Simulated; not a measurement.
# Ti2Pt3: what a guessed cell relaxes into, part 3 of 3

Aim: relax a trial structure of Ti2Pt3 and see where it ends.

DFT PBE, scalar-relativistic, plane waves, PAW.

## 4. Relaxation on the finer mesh

The end of the coarse run is made exact in the group found at a tolerance of 0.06 Å and reduced to its primitive cell.

input.yaml

```yaml
crystal:
  lattice:
    - [4.9955435424, 0.0, 0.0]
    - [0.0, 4.9955435424, 0.0]
    - [0.0, 0.0, 5.1958633489]
  atoms:
    - { symbol: Ti, position: [0.0, 0.0, 0.7125299031] }
    - { symbol: Ti, position: [0.0, 0.0, 0.2874700969] }
    - { symbol: Pt, position: [0.5, 0.0, 0.5] }
    - { symbol: Pt, position: [0.0, 0.5, 0.5] }
    - { symbol: Pt, position: [0.5, 0.5, 0.5] }
basis:
  ecutwfc: 420
kpoints:
  mp_grid: { grid: [8, 8, 8] }
hamiltonian:
  xc: pbe
scf:
  occupations: { method: gaussian, width: 0.1 }
output:
  forces: true
  stress: true
  eigenvalues: true
relax:
  adjacent_minimum: "off"
  f_tol: 0.01
  max_steps: 80
  cell: { stress_tol: 0.05 }
```

Run with:

```sh
> dft run input.yaml --threads 1 --pin off --max-ram 2560MiB --backend cpu --events-out ev --progress --plain --runs-dir out
```

Log:

```text
Warning: RAYON_NUM_THREADS=1 ignored (pool sized by the plan → 1); use --threads N
Engine: dft, aarch64-unknown-linux-gnu
Pseudopotentials: kind: paw
Pseudopotential: Ti, paw, valence charge 12, recommended cutoff 420 eV (normal), Ti.paw
Pseudopotential: Pt, paw, valence charge 18, recommended cutoff 420 eV (normal), Pt.paw
Functional definition: PBE
  parameter kappa = 0.804
  parameter beta = 0.06672455060314922
  exchange = pbe_x(kappa = kappa, mu = beta*pi^2/3)
  correlation = pbe_c(beta = beta)
Crystal: 5 atoms, lattice volume = 129.665 Å³
Basis set: ecut = 420 eV, 2557 PW (Γ), exchange–correlation on 72×72×72 points (8 copies of the dense FFT grid, shifted against one another)
Bands: 47, of which v1, the nominal top of the filled ones, is band 39 counted from 1 (38 counted from 0)
Symmetry: 16 space group operations
Space group: P4/mmm (ITA 123), of the structure as read, at distance tolerance 5.1e-5 Å
k-points: 75 of 512
Non-local potential: Ti, projectors of the file, l = 0: 3, l = 1: 2, l = 2: 3, l = 3: 1
Non-local potential: Pt, projectors of the file, l = 0: 3, l = 1: 2, l = 2: 2, l = 3: 1
PAW form: soft (Blöchl's): semilocal exchange-correlation on the pseudo side does not see the compensation charge
PAW one-centre angular grid: Ti, 590 points (default); XC on 64 Gauss nodes
PAW one-centre angular grid: Pt, 590 points (default); XC on 64 Gauss nodes
Initial density: superposition of atomic densities (neutral atoms: chi_scale 0, normalization atom), corrected by the library's trained network
Initial wavefunctions: pseudopotential atomic-orbital guess
Functional: x = pbe(κ = 0.804, μ = 0.2195149727645171), c = pbe(β = 0.06672455060314922)
SCF iter   1: F=—  HF=-42565.627728 eV  |F-HF|=—  |Δ(HF+E_count)|=         —  Δρ=1.50e-2  dr2=3.74e-1  ethr=1.77e-3  ⟨swp⟩=4.9  Hψ=12070  notcnv=0
preconditioner: auto → LDOS  [metal: Δε(μ)=0.008 eV  Ē_g=4.018 eV  σ=0.100 eV  W_gap=0.05  n_scr=28 (ndim 8)  ℏωp=20.1 eV  f_vac=0.189  D(μ)=8.57/eV (n_scr^D=80)  β→1.0]
SCF iter   2: F=—  HF=-42565.610477 eV  |F-HF|=—  |Δ(HF+E_count)|=   1.73e-2  Δρ=7.36e-3  dr2=8.25e-2  ethr=4.80e-4  ⟨swp⟩=2.0  Hψ=4941  notcnv=0  defer=123
SCF iter   3: F=—  HF=-42565.609728 eV  |F-HF|=—  |Δ(HF+E_count)|=   7.49e-4  Δρ=1.35e-3  dr2=2.70e-3  ethr=1.06e-4  ⟨swp⟩=2.0  Hψ=4801  notcnv=0  defer=123
SCF iter   4: F=—  HF=-42565.610052 eV  |F-HF|=—  |Δ(HF+E_count)|=   3.25e-4  Δρ=5.57e-4  dr2=5.78e-4  ethr=3.46e-6  ⟨swp⟩=2.0  Hψ=5174  notcnv=0  defer=123
SCF iter   5: F=—  HF=-42565.610078 eV  |F-HF|=—  |Δ(HF+E_count)|=   2.61e-5  Δρ=2.80e-4  dr2=1.44e-4  ethr=7.41e-7  ⟨swp⟩=2.0  Hψ=4985  notcnv=0  defer=123
SCF iter   6: F=—  HF=-42565.610086 eV  |F-HF|=—  |Δ(HF+E_count)|=   7.87e-6  Δρ=1.12e-4  dr2=2.07e-5  ethr=1.85e-7  ⟨swp⟩=2.1  Hψ=4352  notcnv=0  defer=123
SCF iter   7: F=—  HF=-42565.609974 eV  |F-HF|=—  |Δ(HF+E_count)|=   1.13e-4  Δρ=4.61e-5  dr2=3.54e-6  ethr=2.66e-8  ⟨swp⟩=2.0  Hψ=4129  notcnv=0  defer=118
SCF iter   8: F=—  HF=-42565.609974 eV  |F-HF|=—  |Δ(HF+E_count)|=   1.98e-7  Δρ=1.35e-5  dr2=1.98e-7  ethr=4.54e-9  ⟨swp⟩=2.0  Hψ=4790  notcnv=0  defer=116
SCF iter   9: F=-42565.609974 eV  HF=-42565.609974 eV  |F-HF|=1.00e-8  |Δ(HF+E_count)|=   3.34e-8  Δρ=3.76e-6  dr2=1.93e-8  ethr=1.28e-10  ⟨swp⟩=9.0  Hψ=12820  notcnv=0
SCF 1 converged in 9 iterations: F = -42565.609974 eV  dr2 = 1.93e-8
relax step   1: F+E_penalty+E_count = -42565.60997401 eV  Δ(F+E_penalty+E_count) = +0.000e0 eV  max|allowed force component| = 9.594e-2 eV/Å  Δτ_max = 0.0000 Å  P = -0.094 GPa  Ω = 129.665 Å³  (9 SCF iters, dr2 threshold 1.00e-7 eV, accepted)
Crystal: 5 atoms, lattice volume = 129.627 Å³
Initial density: handed on by an earlier stage of this run
Initial wavefunctions: those handed on with the density
iter 1 solved again at ethr=1.47e-6 eV; its pass at ethr=3.10e-3 eV (dr2=1.15e-3 eV) is discarded
SCF iter   1: F=—  HF=-42565.611255 eV  |F-HF|=—  |Δ(HF+E_count)|=         —  Δρ=6.54e-4  dr2=9.93e-4  ethr=1.47e-6  ⟨swp⟩=2.9  Hψ=15618  notcnv=0
preconditioner: auto → LDOS  [metal: Δε(μ)=0.003 eV  Ē_g=4.052 eV  σ=0.100 eV  W_gap=0.02  n_scr=28 (ndim 8)  ℏωp=20.1 eV  f_vac=0.199  D(μ)=8.42/eV (n_scr^D=80)  β→1.0]
SCF iter   2: F=—  HF=-42565.611174 eV  |F-HF|=—  |Δ(HF+E_count)|=   8.11e-5  Δρ=2.70e-4  dr2=4.18e-5  ethr=1.27e-6  ⟨swp⟩=1.9  Hψ=4331  notcnv=0
SCF iter   3: F=—  HF=-42565.611081 eV  |F-HF|=—  |Δ(HF+E_count)|=   9.26e-5  Δρ=9.52e-5  dr2=2.34e-5  ethr=5.36e-8  ⟨swp⟩=2.0  Hψ=6159  notcnv=0
SCF iter   4: F=—  HF=-42565.611082 eV  |F-HF|=—  |Δ(HF+E_count)|=   5.06e-7  Δρ=3.40e-5  dr2=1.98e-6  ethr=3.00e-8  ⟨swp⟩=1.3  Hψ=3558  notcnv=0
SCF iter   5: F=-42565.611082 eV  HF=-42565.611082 eV  |F-HF|=2.98e-7  |Δ(HF+E_count)|=   1.37e-8  Δρ=1.38e-5  dr2=3.99e-7  ethr=6.41e-10  ⟨swp⟩=5.1  Hψ=12907  notcnv=0
SCF 2 converged in 5 iterations: F = -42565.611082 eV  dr2 = 3.99e-7
relax step   2: F+E_penalty+E_count = -42565.61108155 eV  Δ(F+E_penalty+E_count) = -1.108e-3 eV  max|allowed force component| = 9.871e-2 eV/Å  Δτ_max = 0.0014 Å  P = +0.313 GPa  Ω = 129.627 Å³  energy of the carried Pulay correction = +8.771e-6 eV  (5 SCF iters, dr2 threshold 5.00e-7 eV, accepted)
Crystal: 5 atoms, lattice volume = 130.025 Å³
iter 1 solved again at ethr=8.62e-5 eV; its pass at ethr=3.10e-3 eV (dr2=6.72e-2 eV) is discarded
SCF iter   1: F=—  HF=-42565.614898 eV  |F-HF|=—  |Δ(HF+E_count)|=         —  Δρ=4.65e-3  dr2=6.72e-2  ethr=8.62e-5  ⟨swp⟩=1.0  Hψ=10976  notcnv=0
preconditioner: auto → LDOS  [metal: Δε(μ)=0.007 eV  Ē_g=4.045 eV  σ=0.100 eV  W_gap=0.04  n_scr=28 (ndim 8)  ℏωp=20.1 eV  f_vac=0.199  D(μ)=7.74/eV (n_scr^D=80)  β→1.0]
SCF iter   2: F=—  HF=-42565.611050 eV  |F-HF|=—  |Δ(HF+E_count)|=   3.85e-3  Δρ=1.72e-3  dr2=4.88e-3  ethr=8.61e-5  ⟨swp⟩=1.5  Hψ=3561  notcnv=0
SCF iter   3: F=—  HF=-42565.611639 eV  |F-HF|=—  |Δ(HF+E_count)|=   5.90e-4  Δρ=5.46e-4  dr2=8.05e-4  ethr=6.26e-6  ⟨swp⟩=1.9  Hψ=3930  notcnv=0
SCF iter   4: F=—  HF=-42565.611633 eV  |F-HF|=—  |Δ(HF+E_count)|=   6.54e-6  Δρ=1.32e-4  dr2=4.81e-5  ethr=1.03e-6  ⟨swp⟩=1.4  Hψ=3563  notcnv=0
SCF iter   5: F=—  HF=-42565.611517 eV  |F-HF|=—  |Δ(HF+E_count)|=   1.16e-4  Δρ=4.36e-5  dr2=3.34e-6  ethr=6.17e-8  ⟨swp⟩=1.7  Hψ=3670  notcnv=0
SCF iter   6: F=—  HF=-42565.611517 eV  |F-HF|=—  |Δ(HF+E_count)|=   2.94e-8  Δρ=2.34e-5  dr2=1.08e-6  ethr=6.41e-10  ⟨swp⟩=6.2  Hψ=13509  notcnv=0
SCF iter   7: F=-42565.611517 eV  HF=-42565.611517 eV  |F-HF|=4.76e-8  |Δ(HF+E_count)|=   4.51e-8  Δρ=6.25e-6  dr2=6.84e-8  ethr=6.41e-10  ⟨swp⟩=4.4  Hψ=11683  notcnv=0
SCF 3 converged in 7 iterations: F = -42565.611517 eV  dr2 = 6.84e-8
relax step   3: F+E_penalty+E_count = -42565.61151729 eV  Δ(F+E_penalty+E_count) = -4.357e-4 eV  max|allowed force component| = 6.669e-2 eV/Å  Δτ_max = 0.0058 Å  P = -0.017 GPa  Ω = 130.025 Å³  energy of the carried Pulay correction = -8.251e-5 eV  (7 SCF iters, dr2 threshold 5.00e-7 eV, accepted)
Crystal: 5 atoms, lattice volume = 130.363 Å³
Basis set: ecut = 420 eV, 2581 PW (Γ), exchange–correlation on 72×72×72 points (8 copies of the dense FFT grid, shifted against one another)
iter 1 solved again at ethr=3.41e-6 eV; its pass at ethr=3.10e-3 eV (dr2=2.66e-3 eV) is discarded
SCF iter   1: F=—  HF=-42565.612041 eV  |F-HF|=—  |Δ(HF+E_count)|=         —  Δρ=9.19e-4  dr2=2.67e-3  ethr=3.41e-6  ⟨swp⟩=2.0  Hψ=12397  notcnv=0
preconditioner: auto → LDOS  [metal: Δε(μ)=0.003 eV  Ē_g=4.031 eV  σ=0.100 eV  W_gap=0.02  n_scr=28 (ndim 8)  ℏωp=20.0 eV  f_vac=0.200  D(μ)=8.41/eV (n_scr^D=80)  β→1.0]
SCF iter   2: F=—  HF=-42565.611781 eV  |F-HF|=—  |Δ(HF+E_count)|=   2.60e-4  Δρ=4.31e-4  dr2=3.22e-4  ethr=3.41e-6  ⟨swp⟩=2.0  Hψ=4470  notcnv=0
SCF iter   3: F=—  HF=-42565.611794 eV  |F-HF|=—  |Δ(HF+E_count)|=   1.33e-5  Δρ=1.24e-4  dr2=2.48e-5  ethr=4.13e-7  ⟨swp⟩=2.0  Hψ=5397  notcnv=0
SCF iter   4: F=—  HF=-42565.611682 eV  |F-HF|=—  |Δ(HF+E_count)|=   1.12e-4  Δρ=4.59e-5  dr2=3.46e-6  ethr=3.18e-8  ⟨swp⟩=2.1  Hψ=5083  notcnv=0
SCF iter   5: F=-42565.611682 eV  HF=-42565.611683 eV  |F-HF|=9.28e-8  |Δ(HF+E_count)|=   9.18e-7  Δρ=1.40e-5  dr2=2.28e-7  ethr=3.56e-10  ⟨swp⟩=4.2  Hψ=13460  notcnv=0
SCF 4 converged in 5 iterations: F = -42565.611682 eV  dr2 = 2.28e-7
relax step   4: F+E_penalty+E_count = -42565.61168241 eV  Δ(F+E_penalty+E_count) = -1.651e-4 eV  max|allowed force component| = 4.392e-3 eV/Å  Δτ_max = 0.0049 Å  P = -0.030 GPa  Ω = 130.363 Å³  energy of the carried Pulay correction = -1.597e-4 eV  (5 SCF iters, dr2 threshold 2.78e-7 eV, accepted)
Initial wavefunctions: pseudopotential atomic-orbital guess (no wavefunctions were taken with the density)
iter 1 solved again at ethr=1.10e-7 eV; its pass at ethr=3.10e-3 eV (dr2=8.58e-5 eV) is discarded
SCF iter   1: F=—  HF=-42565.611708 eV  |F-HF|=—  |Δ(HF+E_count)|=         —  Δρ=5.94e-5  dr2=3.75e-7  ethr=1.10e-7  ⟨swp⟩=4.0  Hψ=21985  notcnv=0
preconditioner: auto → LDOS  [metal: Δε(μ)=0.006 eV  Ē_g=4.025 eV  σ=0.100 eV  W_gap=0.04  n_scr=28 (ndim 8)  ℏωp=20.0 eV  f_vac=0.201  D(μ)=8.46/eV (n_scr^D=80)  β→1.0]
SCF iter   2: F=—  HF=-42565.611775 eV  |F-HF|=—  |Δ(HF+E_count)|=   6.72e-5  Δρ=7.08e-6  dr2=5.64e-8  ethr=4.81e-10  ⟨swp⟩=2.3  Hψ=6360  notcnv=0
SCF iter   3: F=—  HF=-42565.611775 eV  |F-HF|=—  |Δ(HF+E_count)|=   1.38e-8  Δρ=3.35e-6  dr2=1.19e-8  ethr=7.24e-11  ⟨swp⟩=2.3  Hψ=4851  notcnv=0
SCF iter   4: F=—  HF=-42565.611775 eV  |F-HF|=—  |Δ(HF+E_count)|=   7.49e-9  Δρ=1.73e-6  dr2=6.75e-9  ethr=1.52e-11  ⟨swp⟩=2.0  Hψ=4785  notcnv=0
SCF iter   5: F=—  HF=-42565.611775 eV  |F-HF|=—  |Δ(HF+E_count)|=   4.45e-9  Δρ=5.17e-7  dr2=3.48e-10  ethr=8.66e-12  ⟨swp⟩=1.0  Hψ=3528  notcnv=0
SCF iter   6: F=—  HF=-42565.611775 eV  |F-HF|=—  |Δ(HF+E_count)|=   2.82e-9  Δρ=2.68e-7  dr2=9.87e-11  ethr=1.00e-12  ⟨swp⟩=1.6  Hψ=3629  notcnv=0
SCF iter   7: F=-42565.611775 eV  HF=-42565.611775 eV  |F-HF|=1.46e-11  |Δ(HF+E_count)|=  7.28e-12  Δρ=1.23e-7  dr2=2.34e-11  ethr=1.00e-12  ⟨swp⟩=4.7  Hψ=11600  notcnv=0
SCF 5 converged in 7 iterations: F = -42565.611775 eV  dr2 = 2.34e-11
relax step   5: F+E_penalty+E_count = -42565.61177482 eV  Δ(F+E_penalty+E_count) = -9.241e-5 eV  max|allowed force component| = 4.161e-3 eV/Å  Δτ_max = 0.0000 Å  P = -0.031 GPa  Ω = 130.363 Å³  stress off target by 3.29e-2 GPa  SCF on the basis re-selected at this cell (its energy is not comparable with the rows above)  (7 SCF iters)
basis re-selected at this cell: Δ(F+E_penalty+E_count) = -9.241e-5 eV, ΔP = -0.001 GPa vs the last step (what re-selecting the basis moved, of the pressure what is left beyond the Pulay correction that the steps carried, after the strain that the cell walked since its last selection, with what the two solves' SCF thresholds leave and, on support functions, any second-order correction that the steps lacked; it is no measure of the basis error at this ecutwfc). This SCF's stress stands 3.29e-2 GPa from its target on what of the cell is left free (relax.cell.stress_tol is 5.00e-2 GPa) and its largest allowed force component is 4.16e-3 eV/Å (relax.f_tol is 1.00e-2 eV/Å): within both
SCF converged after 7 iterations
Free energy (F): -42565.611775 eV
Harris-Foulkes:  -42565.611775 eV  (|F-HF|=1.46e-11)
Internal energy: -42565.569446 eV  (E = F + TS)
E sigma→0 (E₀):  -42565.590611 eV
Entropy (-TS):   -0.042328 eV (-8.466 meV/atom)
Fermi energy:    10.036719 eV
--- Per-component energies (eV) ---
  E_band       = -1482.160385
  E_kinetic    = 2460.721087
  E_local      = -11911.835987  (includes V_loc(G=0)·N_el)
  E_nonlocal   = 620.694063
  E_hartree    = 4856.376962
  E_xc         = -977.494076
  E_vxc        = -1148.142289  (∫ρ·V_xc dr)
  E_paw        = -30461.517689  (= ΣΔE_a)
  E_vpaw       = -1216.352490  (= ΣTr[D̂ρ^β])
  E_aug_tail   = 0.000846  (compensation charges beyond the density's cutoff)
  E_ewald      = -7152.514653
  E_smearing   = -0.042328  (= −TS)
  E_closure    = -0.000000  (closes the sum)
  Σ components = -42565.611775   (vs F -42565.611775, Δ=0.00e0)
--- Forces (eV/Å), atoms counted from 1 ---
  atom   1  Ti     0.00000000     0.00000000     0.00416068
  atom   2  Ti     0.00000000     0.00000000    -0.00416068
  atom   3  Pt    -0.00000000     0.00000000     0.00000000
  atom   4  Pt     0.00000000     0.00000000     0.00000000
  atom   5  Pt     0.00000000     0.00000000     0.00000000
  max |Σ_I F_I| component: 8.67e-19 eV/Å
--- Stress (GPa, compression-positive) ---
       -0.032947       0.000000       0.000000
        0.000000      -0.032947       0.000000
        0.000000       0.000000      -0.027108
  P = ⅓ Tr σ = -0.0310 GPa (-0.310 kbar)
--- Band table (eV; the first three rows and the last of 75) ---
  k-point 0: bands = ["-88.1451", "-88.1423", "-87.6373", "-47.2615", "-46.9382", "-42.6937", "-42.6937", "-42.4831", "-42.4831", "-42.1759", "-42.1706", "-41.8441", "-41.8441", "-41.5277", "-24.0175", "-23.5792", "-23.5792", "-23.3621", "-23.3621", "-22.4345", "2.7835", "4.0663", "4.3054", "5.1129", "5.9493", "5.9493", "6.7815", "6.8307", "7.3855", "7.3855", "7.7646", "8.2126", "8.6070", "8.6598", "8.6598", "9.1350", "9.7830", "10.0454", "10.0454", "10.1772", "10.7298", "11.3000", "11.3419", "11.3419", "11.5859", "12.7771", "12.8558"]
  k-point 1: bands = ["-88.1451", "-88.1423", "-87.6373", "-47.2598", "-46.9401", "-42.6937", "-42.6937", "-42.4830", "-42.4830", "-42.1759", "-42.1706", "-41.8441", "-41.8441", "-41.5277", "-24.0018", "-23.5775", "-23.5775", "-23.3639", "-23.3639", "-22.4530", "2.7999", "4.0665", "4.3068", "5.1370", "5.9419", "5.9419", "6.8169", "6.8474", "7.3823", "7.3823", "7.7840", "8.2126", "8.6661", "8.6923", "8.6923", "9.1524", "9.7860", "9.9985", "10.0451", "10.0451", "10.6783", "11.2657", "11.3674", "11.3674", "11.6109", "12.7866", "12.7910"]
  k-point 2: bands = ["-88.1451", "-88.1423", "-87.6373", "-47.2555", "-46.9447", "-42.6937", "-42.6937", "-42.4830", "-42.4830", "-42.1759", "-42.1706", "-41.8441", "-41.8441", "-41.5277", "-23.9623", "-23.5734", "-23.5734", "-23.3682", "-23.3682", "-22.4991", "2.8395", "4.0669", "4.3102", "5.1980", "5.9243", "5.9243", "6.8867", "6.9228", "7.3747", "7.3747", "7.8368", "8.2127", "8.6961", "8.7739", "8.7739", "9.1878", "9.7810", "9.7932", "10.0445", "10.0445", "10.5490", "11.1976", "11.4213", "11.4213", "11.6567", "12.2474", "12.6497"]
  k-point 74: bands = ["-88.1425", "-88.1425", "-87.6398", "-47.2526", "-46.9509", "-42.4866", "-42.4821", "-42.4759", "-42.4691", "-42.1719", "-42.1719", "-42.0743", "-42.0743", "-41.5324", "-23.8958", "-23.5789", "-23.5789", "-23.3712", "-23.3712", "-22.5692", "5.1598", "5.1598", "6.2511", "6.5346", "6.5633", "6.5633", "6.6568", "6.6789", "6.8479", "7.0395", "7.6458", "7.6458", "7.7139", "7.7139", "7.8233", "8.6255", "8.6968", "8.6968", "10.1401", "10.1894", "10.4579", "10.6022", "10.8517", "10.8517", "11.3598", "11.5107", "11.7164"]
--- Relaxed structure (4 steps of the walk, 4 accepted, 1 SCFs on fresh bases) ---
  F+E_penalty+E_count = -42565.61177482 eV   max|allowed force component| = 4.161e-3 eV/Å   (the final SCF, on the basis selected at the relaxed cell)
  cell:  # Å, volume = 130.3631 Å³
    - [4.987630354180466, 2.8512814418852607e-34, 0.0]
    - [-9.50427147295087e-35, 4.987630354180466, 0.0]
    - [0.0, 0.0, 5.240421590743485]
  atoms:
    - { symbol: Ti, position: [2.819185259581507e-35, -3.76493757956932e-36, 0.7124349424730175] }
    - { symbol: Ti, position: [7.939500367795782e-35, 6.475692636859228e-36, 0.2875650575269827] }
    - { symbol: Pt, position: [0.5, -1.0541825222794138e-36, 0.5] }
    - { symbol: Pt, position: [-5.072123907195787e-35, 0.5, 0.5] }
    - { symbol: Pt, position: [0.5, 0.5, 0.5] }
```

Run time: 3.9 min. Hardware: 1 thread of Arm Neoverse N1, shared host; peak memory 0.6 GiB.

Relaxation path:

```csv
step,E - E(step 1) (eV/cell),largest force component (eV/Å),pressure (GPa),volume (Å³)
1,0.0000,0.0959,-0.09,129.67
2,-0.0011,0.0987,0.31,129.63
3,-0.0015,0.0667,-0.02,130.03
4,-0.0017,0.0044,-0.03,130.36
5,-0.0018,0.0042,-0.03,130.36
```

Step 1 is the start. Step 5 repeats the geometry before it on a plane-wave basis chosen anew for that cell, so its energy need not be comparable with the rows above.

|  | before | after | change |
| --- | --- | --- | --- |
| a (Å) | 4.996 | 4.988 | -0.2 % |
| b (Å) | 4.996 | 4.988 | -0.2 % |
| c (Å) | 5.196 | 5.240 | +0.9 % |
| volume (Å³/atom) | 25.93 | 26.07 | +0.5 % |
| shortest distance (Å) | 2.209 | 2.226 | +0.8 % |
| space group (0.01 Å) | P4/mmm | P4/mmm | same |

The run keeps the 16 symmetry operations of the start, so it could not have lowered the symmetry.

## 5. Changing settings: dispersion d4

input.yaml

```yaml
crystal:
  lattice:
    - [4.9876303542, 0.0, 0.0]
    - [0.0, 4.9876303542, 0.0]
    - [0.0, 0.0, 5.2404215907]
  atoms:
    - { symbol: Ti, position: [0.0, 0.0, 0.7124349425] }
    - { symbol: Ti, position: [0.0, 0.0, 0.2875650575] }
    - { symbol: Pt, position: [0.5, 0.0, 0.5] }
    - { symbol: Pt, position: [0.0, 0.5, 0.5] }
    - { symbol: Pt, position: [0.5, 0.5, 0.5] }
basis:
  ecutwfc: 420
kpoints:
  mp_grid: { grid: [8, 8, 8] }
hamiltonian:
  xc: pbe
  dispersion: d4
scf:
  occupations: { method: gaussian, width: 0.1 }
output:
  forces: true
  eigenvalues: true
  stress: true
```

Run with:

```sh
> dft run input.yaml --threads 1 --pin off --max-ram 2560MiB --backend cpu --events-out ev --progress --plain --runs-dir out
```

Log (excerpt; [...] marks lines left out):

```text
Warning: RAYON_NUM_THREADS=1 ignored (pool sized by the plan → 1); use --threads N
[...]
[... 4 set-up lines as earlier in the session ...]
[...]
Crystal: 5 atoms, lattice volume = 130.363 Å³
[...]
  atom   2  Ti     0.00000000     0.00000000    -0.03273647
  atom   3  Pt    -0.00000000    -0.00000000     0.00000000
  atom   4  Pt     0.00000000    -0.00000000     0.00000000
  atom   5  Pt     0.00000000    -0.00000000     0.00000000
[...]
--- Stress (GPa, compression-positive) ---
       -1.887492       0.000000       0.000000
        0.000000      -1.887492       0.000000
        0.000000       0.000000      -1.993270
  P = ⅓ Tr σ = -1.9228 GPa (-19.228 kbar)
--- Band table (eV; the first three rows and the last of 75) ---
[...]
```

Wall time 45 s (1 thread of Arm Neoverse N1, shared host); peak memory 0.57 GiB.

| run | ending | energy change | pressure (GPa) | gap (eV) | force (eV/Å) | cycles | time |
| --- | --- | --- | --- | --- | --- | --- | --- |
| step 4 | converged | 0 | 0.0 | 0.00 | 0.00 | - | 3.9 min |
| variant | converged | -305.6 meV/atom (offset of the dispersion model) | -1.9 | 0.00 | 0.03 | 9 | 45 s |

Changing the dispersion term moves the energy by -305.6 meV/atom, and the pressure goes from 0.0 to -1.9 GPa and the largest force goes from 0.00 to 0.03 eV/Å. The dispersion term adds attraction between atoms and pulls the pressure down.

## 6. What came out

What follows sums up all 3 parts. Changes of volume or cell count from the first structure of part 1.

| quantity | value |
| --- | --- |
| symmetry at the end (tolerance 0.05 Å) | space group P4/mmm (No. 123) |
| conventional cell | a = 4.988 Å, b = 4.988 Å, c = 5.240 Å, α = 90.00°, β = 90.00°, γ = 90.00° |
| volume | 26.07 Å³/atom |
| energy over the elements | +0.56 eV/atom |
| gap on the mesh | none (metal) |

**Reading.** The space group P4/mmm (No. 123) is kept, and the volume per atom grows by 40.5 % from the first guess. The formation energy is positive, so the separate elements lie lower. No finished test with a distortion of lower symmetry is shown, so the end may be a saddle point. The runs treat Pt without spin-orbit coupling.
